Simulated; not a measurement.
# NaCl: properties of a relaxed candidate

The task, for NaCl: measure the bulk modulus from energies at several volumes.

Program: an electronic-structure code. Level of theory: DFT PBE, scalar-relativistic, plane waves, PAW. These are calculated values, not measurements.

2 further runs of the same task are left out: 2 that didn't finish.

### Step 1. The structure to begin with

Symmetry: I4_1md, No. 109, tetragonal system. The conventional cell has a = 3.702 Å, b = 3.702 Å, c = 13.652 Å, α = 90.00°, β = 90.00°, γ = 90.00°. Around Na (site symmetry 2mm) lie 6 Cl at 2.87 to 2.90 Å. Cl (site symmetry 2mm) is surrounded by 6 Na at 2.87 to 2.90 Å.

As a file:

```
CELL_PARAMETERS angstrom
-1.85083 1.85083 6.82580
1.85083 -1.85083 6.82580
1.85083 1.85083 -6.82580
ATOMIC_POSITIONS crystal
Na 0.29330 0.29330 0.00000
Na 0.04330 0.54330 0.50000
Cl 0.70670 0.70670 0.00000
Cl 0.45670 0.95670 0.50000
```

The cell was relaxed beforehand at this level, from a generated guess; it is a trial structure. At a tolerance of 0.02 Å it has space group I4_1md (No. 109); it has 23.38 Å³/atom, an uncorrected energy of -1.77 eV/atom over the elements and, on its mesh, gap 4.43 eV.

### Step 2. The cell scaled to 0.97 of its volume

The input, input.yaml:

```yaml
crystal:
  lattice:
    - [-1.8321294822, 1.8321294822, 6.7568449368]
    - [1.8321294822, -1.8321294822, 6.7568449368]
    - [1.8321294822, 1.8321294822, -6.7568449368]
  atoms:
    - { symbol: Na, position: [0.2933033381, 0.2933033381, 0.0] }
    - { symbol: Na, position: [0.0433033381, 0.5433033381, 0.5] }
    - { symbol: Cl, position: [0.7066966619, 0.7066966619, 0.0] }
    - { symbol: Cl, position: [0.4566966619, 0.9566966619, 0.5] }
basis:
  ecutwfc: 420
kpoints:
  mp_grid: { grid: [10, 10, 10] }
hamiltonian:
  xc: pbe
scf:
  occupations: { method: gaussian, width: 0.02 }
output:
  forces: true
  stress: true
  eigenvalues: true
  write_density: true
  write_potential: true
  elf: true
  volumetric_format: npy
relax:
  adjacent_minimum: "off"
  f_tol: 0.01
  max_steps: 30
  cell: { stress_tol: 0.1, fix: [volume] }
```

Command:

```console
> dft run input.yaml --threads 1 --pin off --max-ram 2560MiB --backend cpu --events-out ev --progress --plain --runs-dir out
```

The log of the run:

```text
Warning: RAYON_NUM_THREADS=1 ignored (pool sized by the plan → 1); use --threads N
basis.fft_grid_basis auto: the FFT boxes are laid along the combinations [[1, -1, 0], [0, 1, 0], [1, 0, 1]] of the cell's own vectors, 5.182, 7.237 and 3.664 Å long. The dense box has 36×50×25 points. Along the cell's own vectors, as sized, it would have 50×50×50, 2.78 times as many. Of the 8 symmetry operations that the crystal satisfies within crystal.symmetry.tolerance (time reversal apart; of a slab, those that keep its plane) the dense box along the cell's own vectors carries 8, and the one as laid loses 7 of those. basis.fft_grid_basis: typed keeps the cell's own vectors: state it where this run's energies or levels are differenced outside the engine with another run's, or held beside a run that keeps those vectors. Those combinations have planes normal to reciprocal vector 3, as the cell's own vectors have. Each planar average written beside output.write_density, output.write_potential has a row for each plane of the box: 25. The volumetric files lie along those combinations, not along the cell's own vectors: a cube or XSF file states them, and fields.json those of NumPy files.
Engine: dft, aarch64-unknown-linux-gnu
Pseudopotentials: kind: paw
Pseudopotential: Na, paw, valence charge 9, recommended cutoff 420 eV (normal), Na.paw
Pseudopotential: Cl, paw, valence charge 7, recommended cutoff 420 eV (normal), Cl.paw
Functional definition: PBE
  parameter kappa = 0.804
  parameter beta = 0.06672455060314922
  exchange = pbe_x(kappa = kappa, mu = beta*pi^2/3)
  correlation = pbe_c(beta = beta)
Crystal: 4 atoms, lattice volume = 90.723 Å³
Basis set: ecut = 420 eV, 1779 PW (Γ), FFT grids on a1−a2, a2, a1+a3, exchange–correlation on 72×100×50 points (8 copies of the dense FFT grid, shifted against one another)
Bands: 20, of which v1, the nominal top of the filled ones, is band 16 counted from 1 (15 counted from 0)
Symmetry: 8 space group operations
Space group: I41md (ITA 109), of the structure as read, at distance tolerance 4.5e-5 Å
k-points: 102 of 1000 (time reversal used)
Non-local potential: Na, projectors of the file, l = 0: 3, l = 1: 2, l = 2: 1
Non-local potential: Cl, projectors of the file, l = 0: 2, l = 1: 2, l = 2: 2
PAW form: soft (Blöchl's): semilocal exchange-correlation on the pseudo side does not see the compensation charge
PAW one-centre angular grid: Na, 110 points (default); XC on 64 Gauss nodes
PAW one-centre angular grid: Cl, 110 points (default); XC on 64 Gauss nodes
Initial density: superposition of atomic densities (neutral atoms: chi_scale 0, normalization atom), corrected by the library's trained network
Initial wavefunctions: pseudopotential atomic-orbital guess
Functional: x = pbe(κ = 0.804, μ = 0.2195149727645171), c = pbe(β = 0.06672455060314922)
SCF iter   1: F=—  HF=-5138.778975 eV  |F-HF|=—  |Δ(HF+E_count)|=         —  Δρ=7.30e-4  dr2=5.24e-4  ethr=1.77e-3  ⟨swp⟩=6.1  Hψ=9116  notcnv=0
preconditioner: auto → Resta (q_TF=auto, 2.293 Å⁻¹)  ε∞=2.1  [insulator: Δε(μ)=4.518 eV  Ē_g=19.417 eV  σ=0.020 eV  W_gap=1.00  n_scr=20 (ndim 8)  ℏωp=20.6 eV  f_vac=0.083  D(μ)=0.00/eV (n_scr^D=0)  ε∞_Penn≈2.1]
SCF iter   2: F=—  HF=-5138.777636 eV  |F-HF|=—  |Δ(HF+E_count)|=   1.34e-3  Δρ=5.86e-4  dr2=3.61e-4  ethr=1.64e-6  ⟨swp⟩=2.5  Hψ=4914  notcnv=0
SCF iter   3: F=—  HF=-5138.777576 eV  |F-HF|=—  |Δ(HF+E_count)|=   6.05e-5  Δρ=3.48e-4  dr2=1.20e-4  ethr=1.13e-6  ⟨swp⟩=1.3  Hψ=2257  notcnv=0
SCF iter   4: F=—  HF=-5138.777578 eV  |F-HF|=—  |Δ(HF+E_count)|=   2.55e-6  Δρ=1.26e-4  dr2=1.09e-5  ethr=3.76e-7  ⟨swp⟩=2.0  Hψ=2750  notcnv=0
SCF iter   5: F=—  HF=-5138.777642 eV  |F-HF|=—  |Δ(HF+E_count)|=   6.34e-5  Δρ=1.77e-4  dr2=3.86e-5  ethr=3.41e-8  ⟨swp⟩=3.0  Hψ=4426  notcnv=0
SCF iter   6: F=—  HF=-5138.777632 eV  |F-HF|=—  |Δ(HF+E_count)|=   9.58e-6  Δρ=9.56e-5  dr2=1.15e-5  ethr=3.41e-8  ⟨swp⟩=2.0  Hψ=2710  notcnv=0
SCF iter   7: F=—  HF=-5138.777629 eV  |F-HF|=—  |Δ(HF+E_count)|=   3.46e-6  Δρ=2.58e-5  dr2=9.01e-7  ethr=3.41e-8  ⟨swp⟩=2.0  Hψ=2652  notcnv=0
SCF iter   8: F=—  HF=-5138.777629 eV  |F-HF|=—  |Δ(HF+E_count)|=   2.05e-7  Δρ=9.69e-6  dr2=1.12e-7  ethr=2.82e-9  ⟨swp⟩=2.0  Hψ=2856  notcnv=0
SCF iter   9: F=-5138.777629 eV  HF=-5138.777629 eV  |F-HF|=8.75e-10  |Δ(HF+E_count)|=   3.91e-8  Δρ=1.11e-6  dr2=1.11e-9  ethr=3.13e-10  ⟨swp⟩=7.3  Hψ=10471  notcnv=0
SCF 1 converged in 9 iterations: F = -5138.777629 eV  dr2 = 1.11e-9
relax step   1: F+E_penalty+E_count = -5138.77762851 eV  Δ(F+E_penalty+E_count) = +0.000e0 eV  max|allowed force component| = 5.695e-3 eV/Å  Δτ_max = 0.0000 Å  P = +0.765 GPa  Ω = 90.723 Å³  fix = [volume]  reactions: volume +0.765 GPa  (9 SCF iters, dr2 threshold 1.00e-7 eV, accepted)
Initial density: handed on by an earlier stage of this run
Initial wavefunctions: pseudopotential atomic-orbital guess (no wavefunctions were taken with the density)
iter 1 solved again at ethr=1.75e-6 eV; its pass at ethr=3.10e-3 eV (dr2=5.59e-4 eV) is discarded
SCF iter   1: F=—  HF=-5138.777614 eV  |F-HF|=—  |Δ(HF+E_count)|=         —  Δρ=3.52e-6  dr2=4.95e-9  ethr=1.75e-6  ⟨swp⟩=2.2  Hψ=13753  notcnv=0
eigensolver tolerance schedule: the retry pair's looser diagonalisation over-reported the residual by 112934.50 of it (diagonalisation noise at an unbounded share of the residual, at the tolerance the schedule requests for it); recorded, not acted on — ethr = c·dr2/N_el stays at c = 1.0e-1
preconditioner: auto → Resta (q_TF=auto, 2.293 Å⁻¹)  ε∞=2.1  [insulator: Δε(μ)=4.532 eV  Ē_g=19.425 eV  σ=0.020 eV  W_gap=1.00  n_scr=20 (ndim 8)  ℏωp=20.6 eV  f_vac=0.083  D(μ)=0.00/eV (n_scr^D=0)  ε∞_Penn≈2.1]
SCF iter   2: F=—  HF=-5138.777629 eV  |F-HF|=—  |Δ(HF+E_count)|=   1.46e-5  Δρ=2.17e-6  dr2=4.41e-9  ethr=1.55e-11  ⟨swp⟩=4.0  Hψ=5396  notcnv=0
SCF iter   3: F=—  HF=-5138.777629 eV  |F-HF|=—  |Δ(HF+E_count)|=  9.48e-10  Δρ=1.33e-6  dr2=1.64e-9  ethr=1.38e-11  ⟨swp⟩=1.1  Hψ=2100  notcnv=0
SCF iter   4: F=-5138.777629 eV  HF=-5138.777629 eV  |F-HF|=2.36e-11  |Δ(HF+E_count)|=  4.71e-10  Δρ=2.64e-7  dr2=5.01e-11  ethr=1.00e-12  ⟨swp⟩=4.1  Hψ=9938  notcnv=0
SCF 2 converged in 4 iterations: F = -5138.777629 eV  dr2 = 5.01e-11
relax step   2: F+E_penalty+E_count = -5138.77762851 eV  Δ(F+E_penalty+E_count) = -4.538e-10 eV  max|allowed force component| = 5.695e-3 eV/Å  Δτ_max = 0.0000 Å  P = +0.765 GPa  Ω = 90.723 Å³  fix = [volume]  reactions: volume +0.765 GPa  stress off target by 7.87e-2 GPa on what of the cell is left free  SCF on the basis re-selected at this cell (its energy is not comparable with the rows above)  (4 SCF iters)
basis re-selected at this cell: Δ(F+E_penalty+E_count) = -4.538e-10 eV, ΔP = -0.000 GPa vs the last step (what re-selecting the basis moved, of the pressure what is left beyond the Pulay correction that the steps carried, after the strain that the cell walked since its last selection, with what the two solves' SCF thresholds leave and, on support functions, any second-order correction that the steps lacked; it is no measure of the basis error at this ecutwfc). This SCF's stress stands 7.87e-2 GPa from its target on what of the cell is left free (relax.cell.stress_tol is 1.00e-1 GPa) and its largest allowed force component is 5.70e-3 eV/Å (relax.f_tol is 1.00e-2 eV/Å): within both
SCF converged after 4 iterations
Free energy (F): -5138.777629 eV
Harris-Foulkes:  -5138.777629 eV  (|F-HF|=2.36e-11)
Internal energy: -5138.777629 eV  (E = F + TS)
E sigma→0 (E₀):  -5138.777629 eV
Fermi energy:    3.677944 eV
--- Per-component energies (eV) ---
  E_band       = -471.610174
  E_kinetic    = 566.121550
  E_local      = -3078.175487  (includes V_loc(G=0)·N_el)
  E_nonlocal   = 287.108862
  E_hartree    = 1086.827013
  E_xc         = -294.169468
  E_vxc        = -346.764940  (∫ρ·V_xc dr)
  E_paw        = -1845.052793  (= ΣΔE_a)
  E_vpaw       = -73.554194  (= ΣTr[D̂ρ^β])
  E_aug_tail   = 0.000118  (compensation charges beyond the density's cutoff)
  E_ewald      = -1861.437423
  E_smearing   = -0.000000  (= −TS)
  E_closure    = -0.000000  (closes the sum)
  Σ components = -5138.777629   (vs F -5138.777629, Δ=0.00e0)
--- Forces (eV/Å), atoms counted from 1 ---
  atom   1  Na     0.00000000    -0.00000000     0.00569541
  atom   2  Na     0.00000000     0.00000000     0.00569541
  atom   3  Cl    -0.00000000     0.00000000    -0.00569528
  atom   4  Cl     0.00000000    -0.00000000    -0.00569528
  max |Σ_I F_I| component: 2.58e-7 eV/Å
--- Stress (GPa, compression-positive) ---
        0.804189       0.000000      -0.000000
        0.000000       0.804189      -0.000000
       -0.000000       0.000000       0.686132
  P = ⅓ Tr σ = 0.7648 GPa (7.648 kbar)
--- Band table (eV; the first three rows and the last of 102) ---
  k-point 0: bands = ["-48.0338", "-48.0329", "-19.9769", "-19.9520", "-19.9520", "-19.9485", "-19.9233", "-19.9233", "-11.5200", "-11.2125", "-0.8079", "1.0763", "1.0763", "1.1458", "1.2110", "1.2110", "5.9436", "8.4549", "10.3109", "10.8637"]
  k-point 1: bands = ["-48.0336", "-48.0328", "-19.9751", "-19.9547", "-19.9543", "-19.9483", "-19.9262", "-19.9256", "-11.4689", "-11.1831", "-0.7073", "0.8284", "0.8931", "0.9523", "1.0454", "1.2136", "6.4582", "8.8781", "10.2540", "11.1365"]
  k-point 2: bands = ["-48.0331", "-48.0324", "-19.9705", "-19.9609", "-19.9601", "-19.9488", "-19.9328", "-19.9312", "-11.3367", "-11.1089", "-0.4429", "0.3199", "0.4964", "0.5455", "0.6769", "1.2141", "7.5902", "9.3531", "10.3906", "11.0762"]
  k-point 101: bands = ["-48.0334", "-48.0334", "-19.9628", "-19.9628", "-19.9521", "-19.9521", "-19.9232", "-19.9232", "-11.3707", "-11.3707", "0.0329", "0.0329", "1.0053", "1.0053", "1.2895", "1.2895", "7.3087", "7.3087", "10.4075", "10.4075"]
--- Relaxed structure (1 steps of the walk, 1 accepted, 1 SCFs on fresh bases) ---
  F+E_penalty+E_count = -5138.77762851 eV   max|allowed force component| = 5.695e-3 eV/Å   (the final SCF, on the basis selected at the relaxed cell)
  cell:  # Å, volume = 90.7228 Å³
    - [-1.8321294822, 1.8321294822, 6.7568449368]
    - [1.8321294822, -1.8321294822, 6.7568449368]
    - [1.8321294822, 1.8321294822, -6.7568449368]
  atoms:
    - { symbol: Na, position: [0.2933033381, 0.2933033381, 0.0] }
    - { symbol: Na, position: [0.0433033381, 0.5433033381, 0.5] }
    - { symbol: Cl, position: [0.7066966619, 0.7066966619, 0.0] }
    - { symbol: Cl, position: [0.4566966619, 0.9566966618999999, 0.5] }
```

Wall time 36 s (1 thread of Arm Neoverse V2, shared host); peak memory 0.48 GiB.

The steps of the relaxation:

```csv
step,energy from step 1 (eV/cell),largest force component (eV/Å),pressure (GPa),volume (Å³)
1,0.0000,0.0057,0.76,90.72
2,0.0000,0.0057,0.76,90.72
```

Step 1 is the start. Step 2 repeats the geometry before it on a plane-wave basis chosen anew for that cell, so its energy need not be comparable with the rows above.

Lengths and angles in the start's conventional setting:

|  | before | after | change |
| --- | --- | --- | --- |
| a (Å) | 3.664 | 3.664 | 0.0 % |
| b (Å) | 3.664 | 3.664 | 0.0 % |
| c (Å) | 13.514 | 13.514 | 0.0 % |
| volume (Å³/atom) | 22.68 | 22.68 | 0.0 % |
| shortest distance (Å) | 2.843 | 2.843 | 0.0 % |
| space group (0.01 Å) | I4_1md | I4_1md | same |

Forces and stress were held to the start's 8 operations: a distortion of lower symmetry was not tested.

The maps below are laid out on this run's own conventional cell (a, b, c = 3.664, 3.664, 13.514 Å).

Density in a lattice plane of the grid's cell (edges 3.66 and 13.51 Å, at 0.000 of the third edge), which holds Na and Cl.

Ten even steps from '0' (0.01 e/Å³) to '9' (18.84 e/Å³):
```
000000
000000
000000
000000
000000
000000
000000
000000
000000
000000
000000
000000
000000
900000
100000
000000
000000
000000
000900
000100
```
Columns run along the first of these edges and rows up along the second, over one cell in 6 and 20 even steps from the bottom left corner. Atoms in the plane (fractional): Na at (0.00, 0.29), Na at (0.50, 0.04), Cl at (0.00, 0.71), Cl at (0.50, 0.46).

ELF in the same plane.

Ten even steps from ' ' (0.00) to '@' (0.88):
```
            
            
            
##**::  ::**
@@@@##  ##@@
::@@%%  %%@@
@@@@++  ++@@
**--      --
    ++##++  
  **@@@@@@**
  %%@@::@@%%
  ++@@@@@@++
==  ::**::  
::**      **
##--      --
            
            
    ..==..  
    ##::##  
    --##--  
```
Columns run along the first of these edges and rows up along the second, over one cell in 6 and 20 even steps from the bottom left corner. Atoms in the plane (fractional): Na at (0.00, 0.29), Na at (0.50, 0.04), Cl at (0.00, 0.71), Cl at (0.50, 0.46).

Both are smooth fields of the valence electrons: close to the nuclei they are not physical.

Maxima of ELF outside the ion cores: 0.88 in the shell around Cl, 0.8 Å from Cl.

[end of part 1 of 4]
